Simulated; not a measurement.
**MoPd: how the settings move a single-point run**

How sensitive is a single-point run of MoPd to its settings? A reference run comes first, then one run with altered input.

Computed with an electronic-structure code (reference: DFT, PBE, PAW with the program's default frozen-core files, scalar-relativistic, unless a step's input says otherwise).

### Step 1. The system as given

Symmetry: R-3m, No. 166, trigonal system. Conventional cell: a = 2.775 Å, b = 2.775 Å, c = 13.934 Å, α = 90.00°, β = 90.00°, γ = 120.00°. Mo (site symmetry -3m) has 6 Mo at 2.78 Å and 6 Pd at 2.82 Å as nearest neighbours. Pd (site symmetry -3m) is surrounded by 6 Pd at 2.78 Å and 6 Mo at 2.82 Å.

Coordinates:

```cif
data_structure
_symmetry_space_group_name_H-M 'R-3m:H'
_symmetry_Int_Tables_number 166
_cell_length_a 2.7753
_cell_length_b 2.7753
_cell_length_c 13.9343
_cell_angle_alpha 90.000
_cell_angle_beta 90.000
_cell_angle_gamma 120.000
_cell_volume 92.95
loop_
_atom_site_label
_atom_site_type_symbol
_atom_site_symmetry_multiplicity
_atom_site_Wyckoff_symbol
_atom_site_fract_x
_atom_site_fract_y
_atom_site_fract_z
_atom_site_occupancy
Mo1 Mo 3 a 0.00000 0.00000 0.00000 1
Pd1 Pd 3 b 0.66667 0.33333 0.83333 1
```

### Step 2. Reference

The input, input.yaml:

```yaml
crystal:
  lattice:
    - [1.3876679665, 0.801170474, 4.6447711807]
    - [-1.3876679665, 0.801170474, 4.6447711807]
    - [0.0, -1.602340948, 4.6447711807]
  atoms:
    - { symbol: Mo, position: [0.0, 0.0, 0.0], spin: 0.05 }
    - { symbol: Pd, position: [0.5, 0.5, 0.5], spin: 0.05 }
magnetization:
  spin_polarized: true
  magnetic_field: 1000
kpoints:
  mp_grid: { grid: [12, 12, 12] }
scf:
  occupations: { method: fermi_dirac, width: 0.05 }
  convergence: { dr2_threshold: 1.0e-10 }
  lower_state_search: "off"
hamiltonian:
  xc: pbe
  pseudopotentials: { kind: paw }
output:
  forces: true
  stress: true
  eigenvalues: true
```

Launch:

```sh
> dft run input.yaml --threads 1 --pin off --max-ram 3072MiB --backend cpu --events-out ev --progress --plain --runs-dir out
```

### Step 3. Changed: eigensolver.kind davidson, xc pbesol

input.yaml: that of step 2 with these lines changed.

```diff
@@ -17,4 +17,5 @@
   lower_state_search: "off"
+  eigensolver: { kind: davidson }
 hamiltonian:
-  xc: pbe
+  xc: pbesol
   pseudopotentials: { kind: paw }
```

What does the calculation give? Wanted: for each run, ending; energy change; pressure; abs. moment; force.

The runs gave:

| run | ending | energy change | pressure (GPa) | abs. moment (μB) | force (eV/Å) | cycles | time |
| --- | --- | --- | --- | --- | --- | --- | --- |
| reference | converged | - | -1.4 | 0.23 | 0.00 | 16 | 20 s |
| 1: eigensolver.kind davidson, xc pbesol | converged | not comparable | -9.9 | 0.22 | 0.00 | 16 | 26 s |

Residual by cycle in the longest SCF loop of each run; runs are numbered as in the table. The quantity is the density residual dr2, in eV.

| cycle | reference | run 1 |
| --- | --- | --- |
| 1 | 46.1 | 48.8 |
| 2 | 1.86 | 2.05 |
| 4 | 0.125 | 0.14 |
| 5 | 0.0225 | 0.017 |
| 6 | 0.00922 | 0.00883 |
| 8 | 6.0e-4 | 2.4e-4 |
| 9 | 2.2e-5 | 3.0e-5 |
| 11 | 1.9e-5 | 2.7e-5 |
| 12 | 2.7e-6 | 2.2e-6 |
| 13 | 2.9e-8 | 4.8e-8 |
| 15 | 2.4e-10 | 9.8e-11 |
| 16 | 9.4e-12 | 3.5e-11 |

**Reading.** A change of functional puts the total energy on another scale; the pressure goes from -1.4 to -9.9 GPa. At this fixed cell a lower pressure means that this functional prefers a smaller volume than the reference.

Time and hardware: of two timed runs behind this (inputs of 2 atoms), the shorter needed 20 s of wall time and the longer 26 s, on one thread of Arm Neoverse V1. The hosts were shared, and the program was a development build.
